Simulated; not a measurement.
# CH5ClGaN: an energy map over bond length Ga2–N3 and dihedral C1–Ga2–N3–H8, part 2 of 2

A grid of calculations on CH₅ClGaN, SMILES [CH3][Ga]([NH2])[Cl], to see where the energy is lowest and how it rises around there.

RKS SPW92 (LDA)/def2-TZVP. The steps go on from the part before.

## 6. Point (2.092 Å, 108°)

input.yaml reads:

```yaml
crystal:
  periodic: [false, false, false]
  atoms:
    - { symbol: C, position_ang: [-0.130982, 1.495779, -0.354731] }
    - { symbol: Ga, position_ang: [-0.061925, -0.424253, -0.390272] }
    - { symbol: "N", position_ang: [0.40342, -1.755695, 1.154779] }
    - { symbol: Cl, position_ang: [-0.502355, -1.469997, -2.206614] }
    - { symbol: H, position_ang: [0.572525, 1.901487, -1.096909] }
    - { symbol: H, position_ang: [0.122366, 1.892722, 0.638301] }
    - { symbol: H, position_ang: [-1.141686, 1.831102, -0.631189] }
    - { symbol: H, position_ang: [-0.307147, -2.334534, 1.594686] }
    - { symbol: H, position_ang: [1.3333, -1.894196, 1.539385] }
basis:
  gaussian: { orbitals: def2-TZVP }
hamiltonian:
  xc: lda
output:
  forces: true
```

The run is started by

```bash
> dft run input.yaml --threads 1 --pin off --max-ram 2560MiB --backend cpu --events-out ev --progress --plain --runs-dir out
```

Output:

```text
Warning: RAYON_NUM_THREADS=1 ignored (pool sized by the plan → 1); use --threads N
Engine: dft, aarch64-unknown-linux-gnu
Functional definition: SPW92
  exchange = slater_x
  correlation = pw_c
1179 factors; their error is unknown
mean field evaluation 1: about -67344.7046 eV, gradient 1.1e2 eV
mean field evaluation 2: about -67256.2382 eV, gradient 1.8e2 eV
mean field evaluation 4: about -67365.2377 eV, gradient 2.2e1 eV
mean field evaluation 8: about -67366.4116 eV, gradient 2.5e-1 eV
mean field evaluation 16: about -67366.3886 eV, gradient 3.4e-3 eV
mean field -67366.38863103 eV, -2475.6691196120 hartree, gradient 5.3e-5 eV, S^2 0.000000; 0 other end points of the search recorded, 0 dependent functions left out
the calculation of the forces begins
reference -67366.38867045 eV, -2475.6691210608 hartree; 33, 33 occupied and 144, 144 virtual orbitals, 1179 factors
Total energy: -67366.38867045 eV, -2475.6691210608 hartree
Atom 0 at    -0.130982     1.495779    -0.354731 Å, force     0.117561     0.113285     0.117245 eV/Å
Atom 1 at    -0.061925    -0.424253    -0.390272 Å, force     0.757984    -2.319463     2.276113 eV/Å
Atom 2 at     0.403420    -1.755695     1.154779 Å, force    -0.763279     2.056027    -2.161551 eV/Å
Atom 3 at    -0.502355    -1.469997    -2.206614 Å, force    -0.058933     0.107638     0.136955 eV/Å
Atom 4 at     0.572525     1.901487    -1.096909 Å, force     0.004566    -0.025866    -0.044944 eV/Å
Atom 5 at     0.122366     1.892722     0.638301 Å, force    -0.008023    -0.064302    -0.001605 eV/Å
Atom 6 at    -1.141686     1.831102    -0.631189 Å, force    -0.032086    -0.064410    -0.025746 eV/Å
Atom 7 at    -0.307147    -2.334534     1.594686 Å, force    -0.008112    -0.021455    -0.233058 eV/Å
Atom 8 at     1.333300    -1.894196     1.539385 Å, force    -0.009679     0.218547    -0.063409 eV/Å
Dipole moment:     0.052457     0.440387     0.277831 e Å
```

Run time: 3.8 s. Hardware: 1 thread of Arm Neoverse V2, shared host; peak memory 0.2 GiB.

On the map this point reads 1.05 eV.

## 7. All points together

225 points were computed. Energies in eV, from the relaxed molecule at the same level:

```
dihedral C1–Ga2–N3–H8 (°) ↓, bond length Ga2–N3 (Å) →  1.540  1.609  1.678  1.747  1.816  1.885  1.954  2.023  2.092  2.161  2.230  2.300  2.369  2.438  2.507
                                                  156   1.34   0.67   0.28   0.11   0.08   0.17   0.32   0.54   0.78   1.05   1.33   1.62   1.90   2.17   2.44
                                                  132   1.59   0.90   0.50   0.31   0.27   0.33   0.48   0.68   0.91   1.17   1.44   1.72   1.99   2.26   2.52
                                                  108   1.86   1.15   0.73   0.51   0.46   0.51   0.64   0.83   1.05   1.30   1.55   1.82   2.09   2.35   2.61
                                                   84   1.93   1.21   0.78   0.57   0.51   0.56   0.68   0.87   1.09   1.33   1.59   1.85   2.12   2.38   2.63
                                                   60   1.74   1.04   0.62   0.42   0.37   0.43   0.57   0.76   0.99   1.24   1.50   1.78   2.05   2.31   2.57
                                                   36   1.45   0.78   0.38   0.20   0.17   0.24   0.40   0.60   0.84   1.11   1.38   1.66   1.94   2.22   2.48
                                                   12   1.26   0.60   0.22   0.05   0.03   0.12   0.28   0.50   0.75   1.02   1.30   1.59   1.87   2.15   2.42
                                                  −12   1.26   0.60   0.22   0.05   0.03   0.12   0.28   0.50   0.75   1.02   1.30   1.59   1.87   2.15   2.42
                                                  −36   1.45   0.78   0.38   0.20   0.17   0.24   0.40   0.60   0.84   1.11   1.38   1.66   1.94   2.22   2.48
                                                  −60   1.74   1.04   0.62   0.42   0.37   0.43   0.57   0.76   0.99   1.24   1.50   1.78   2.05   2.31   2.57
                                                  −84   1.93   1.21   0.78   0.57   0.51   0.56   0.68   0.87   1.09   1.33   1.59   1.85   2.12   2.38   2.63
                                                 −108   1.86   1.15   0.73   0.51   0.46   0.51   0.64   0.83   1.05   1.30   1.55   1.82   2.09   2.35   2.61
                                                 −132   1.59   0.90   0.50   0.31   0.27   0.34   0.48   0.68   0.91   1.17   1.44   1.72   1.99   2.26   2.52
                                                 −156   1.34   0.67   0.28   0.11   0.08   0.17   0.32   0.54   0.78   1.05   1.33   1.62   1.90   2.17   2.44
                                                 −180   1.23   0.57   0.19   0.03   0.01   0.10   0.26   0.48   0.73   1.00   1.28   1.58   1.86   2.14   2.41
```

The largest force on an atom (eV/Å) at each point:

| dihedral C1–Ga2–N3–H8 (°) ↓, bond length Ga2–N3 (Å) → | 1.540 | 1.609 | 1.678 | 1.747 | 1.816 | 1.885 | 1.954 | 2.023 | 2.092 | 2.161 | 2.230 | 2.300 | 2.369 | 2.438 | 2.507 |
| --- | --- | --- | --- | --- | --- | --- | --- | --- | --- | --- | --- | --- | --- | --- | --- |
| 156 | 11.8 | 7.1 | 3.7 | 1.2 | 0.5 | 1.8 | 2.6 | 3.1 | 3.5 | 3.7 | 3.7 | 3.7 | 3.6 | 3.5 | 3.4 |
| 132 | 11.9 | 7.3 | 3.9 | 1.4 | 0.4 | 1.7 | 2.5 | 3.1 | 3.4 | 3.6 | 3.7 | 3.6 | 3.6 | 3.5 | 3.3 |
| 108 | 12.2 | 7.5 | 4.1 | 1.7 | 0.3 | 1.6 | 2.4 | 3.0 | 3.3 | 3.5 | 3.6 | 3.6 | 3.5 | 3.4 | 3.3 |
| 84 | 12.2 | 7.6 | 4.2 | 1.7 | 0.3 | 1.6 | 2.4 | 3.0 | 3.3 | 3.5 | 3.6 | 3.6 | 3.5 | 3.4 | 3.3 |
| 60 | 12.0 | 7.4 | 4.0 | 1.6 | 0.4 | 1.6 | 2.5 | 3.0 | 3.4 | 3.6 | 3.6 | 3.6 | 3.6 | 3.4 | 3.3 |
| 36 | 11.8 | 7.1 | 3.8 | 1.3 | 0.5 | 1.7 | 2.6 | 3.1 | 3.5 | 3.6 | 3.7 | 3.7 | 3.6 | 3.5 | 3.4 |
| 12 | 11.7 | 7.0 | 3.6 | 1.2 | 0.6 | 1.8 | 2.6 | 3.2 | 3.5 | 3.7 | 3.8 | 3.7 | 3.7 | 3.5 | 3.4 |
| −12 | 11.7 | 7.0 | 3.6 | 1.2 | 0.6 | 1.8 | 2.6 | 3.2 | 3.5 | 3.7 | 3.8 | 3.7 | 3.7 | 3.5 | 3.4 |
| −36 | 11.8 | 7.1 | 3.8 | 1.3 | 0.5 | 1.7 | 2.6 | 3.1 | 3.5 | 3.6 | 3.7 | 3.7 | 3.6 | 3.5 | 3.4 |
| −60 | 12.0 | 7.4 | 4.0 | 1.6 | 0.4 | 1.6 | 2.5 | 3.0 | 3.4 | 3.6 | 3.6 | 3.6 | 3.6 | 3.4 | 3.3 |
| −84 | 12.2 | 7.6 | 4.2 | 1.7 | 0.3 | 1.6 | 2.4 | 3.0 | 3.3 | 3.5 | 3.6 | 3.6 | 3.5 | 3.4 | 3.3 |
| −108 | 12.2 | 7.5 | 4.1 | 1.7 | 0.3 | 1.6 | 2.4 | 3.0 | 3.3 | 3.5 | 3.6 | 3.6 | 3.5 | 3.4 | 3.3 |
| −132 | 11.9 | 7.3 | 3.9 | 1.4 | 0.4 | 1.7 | 2.5 | 3.1 | 3.4 | 3.6 | 3.7 | 3.6 | 3.6 | 3.5 | 3.3 |
| −156 | 11.8 | 7.1 | 3.7 | 1.2 | 0.5 | 1.8 | 2.6 | 3.1 | 3.5 | 3.7 | 3.7 | 3.7 | 3.6 | 3.5 | 3.4 |
| −180 | 11.7 | 7.0 | 3.6 | 1.2 | 0.6 | 1.8 | 2.6 | 3.2 | 3.5 | 3.7 | 3.8 | 3.7 | 3.6 | 3.5 | 3.4 |

The dipole moment (D) at each point:

| dihedral C1–Ga2–N3–H8 (°) ↓, bond length Ga2–N3 (Å) → | 1.540 | 1.609 | 1.678 | 1.747 | 1.816 | 1.885 | 1.954 | 2.023 | 2.092 | 2.161 | 2.230 | 2.300 | 2.369 | 2.438 | 2.507 |
| --- | --- | --- | --- | --- | --- | --- | --- | --- | --- | --- | --- | --- | --- | --- | --- |
| 156 | 3.41 | 3.25 | 3.09 | 2.94 | 2.81 | 2.70 | 2.61 | 2.54 | 2.51 | 2.52 | 2.55 | 2.61 | 2.70 | 2.80 | 2.93 |
| 132 | 3.37 | 3.20 | 3.04 | 2.89 | 2.76 | 2.65 | 2.57 | 2.52 | 2.51 | 2.52 | 2.57 | 2.65 | 2.75 | 2.87 | 3.00 |
| 108 | 3.32 | 3.13 | 2.97 | 2.82 | 2.69 | 2.60 | 2.53 | 2.51 | 2.51 | 2.56 | 2.63 | 2.73 | 2.85 | 2.98 | 3.13 |
| 84 | 3.31 | 3.12 | 2.95 | 2.81 | 2.69 | 2.59 | 2.54 | 2.52 | 2.53 | 2.58 | 2.66 | 2.77 | 2.89 | 3.03 | 3.19 |
| 60 | 3.37 | 3.20 | 3.03 | 2.88 | 2.76 | 2.66 | 2.58 | 2.55 | 2.54 | 2.57 | 2.63 | 2.72 | 2.83 | 2.95 | 3.09 |
| 36 | 3.44 | 3.27 | 3.12 | 2.97 | 2.84 | 2.73 | 2.64 | 2.59 | 2.57 | 2.57 | 2.61 | 2.68 | 2.77 | 2.88 | 3.01 |
| 12 | 3.47 | 3.31 | 3.16 | 3.01 | 2.88 | 2.77 | 2.68 | 2.62 | 2.58 | 2.58 | 2.61 | 2.67 | 2.75 | 2.85 | 2.97 |
| −12 | 3.47 | 3.31 | 3.16 | 3.01 | 2.88 | 2.77 | 2.68 | 2.62 | 2.58 | 2.58 | 2.61 | 2.67 | 2.75 | 2.85 | 2.97 |
| −36 | 3.44 | 3.27 | 3.12 | 2.97 | 2.84 | 2.73 | 2.64 | 2.59 | 2.57 | 2.57 | 2.61 | 2.68 | 2.77 | 2.88 | 3.01 |
| −60 | 3.37 | 3.20 | 3.03 | 2.88 | 2.76 | 2.66 | 2.58 | 2.55 | 2.54 | 2.57 | 2.63 | 2.72 | 2.83 | 2.95 | 3.09 |
| −84 | 3.31 | 3.12 | 2.95 | 2.81 | 2.69 | 2.59 | 2.54 | 2.52 | 2.53 | 2.58 | 2.66 | 2.77 | 2.89 | 3.03 | 3.19 |
| −108 | 3.32 | 3.13 | 2.97 | 2.82 | 2.69 | 2.60 | 2.53 | 2.51 | 2.51 | 2.56 | 2.63 | 2.73 | 2.85 | 2.98 | 3.13 |
| −132 | 3.37 | 3.20 | 3.04 | 2.89 | 2.76 | 2.65 | 2.57 | 2.52 | 2.51 | 2.52 | 2.57 | 2.65 | 2.75 | 2.87 | 3.00 |
| −156 | 3.41 | 3.25 | 3.09 | 2.94 | 2.81 | 2.70 | 2.61 | 2.54 | 2.51 | 2.52 | 2.55 | 2.61 | 2.70 | 2.80 | 2.93 |
| −180 | 3.42 | 3.26 | 3.11 | 2.96 | 2.83 | 2.71 | 2.62 | 2.56 | 2.52 | 2.52 | 2.54 | 2.60 | 2.68 | 2.78 | 2.90 |

Energy (eV) at eleven even steps along the easiest path on the interpolated surface, from (1.816 Å, −180°): 0.00, 0.04, 0.16, 0.28, 0.44, 0.51, 0.47, 0.33, 0.20, 0.06, 0.00.

## 8. What came out

The summary covers parts 1 to 2.

| quantity | value |
| --- | --- |
| lowest point | (1.816 Å, −180°), 0.008 eV |
| highest computed point | (2.507 Å, 84°), 2.62 eV above the lowest |
| largest force on an atom (eV/Å) | 0.3 at (1.816 Å, −84°) to 12.2 at (1.540 Å, −84°); 0.6 at the lowest point |
| dipole moment (D) | 2.51 at (2.092 Å, −132°) to 3.47 at (1.540 Å, −12°); 2.83 at the lowest point |
| time for the whole task | 17 min on 1 thread, shared host |

In words: The lowest computed point is at (1.816 Å, −180°), 0.008 eV from the relaxed molecule at the same level; the map holds 2 wells of about this depth. The grid is coarse, so the lowest point of the scanned range may lie between grid points; coordinates that were held can hide deeper minima. The grid shows no well of another kind. The highest computed point, (2.507 Å, 84°), lies 2.62 eV above the lowest. On the interpolated surface the easiest way out of the lowest well to the well at (1.816 Å, −12°) passes a barrier of about 0.51 eV. Round the minimum the two coordinates are nearly uncoupled.
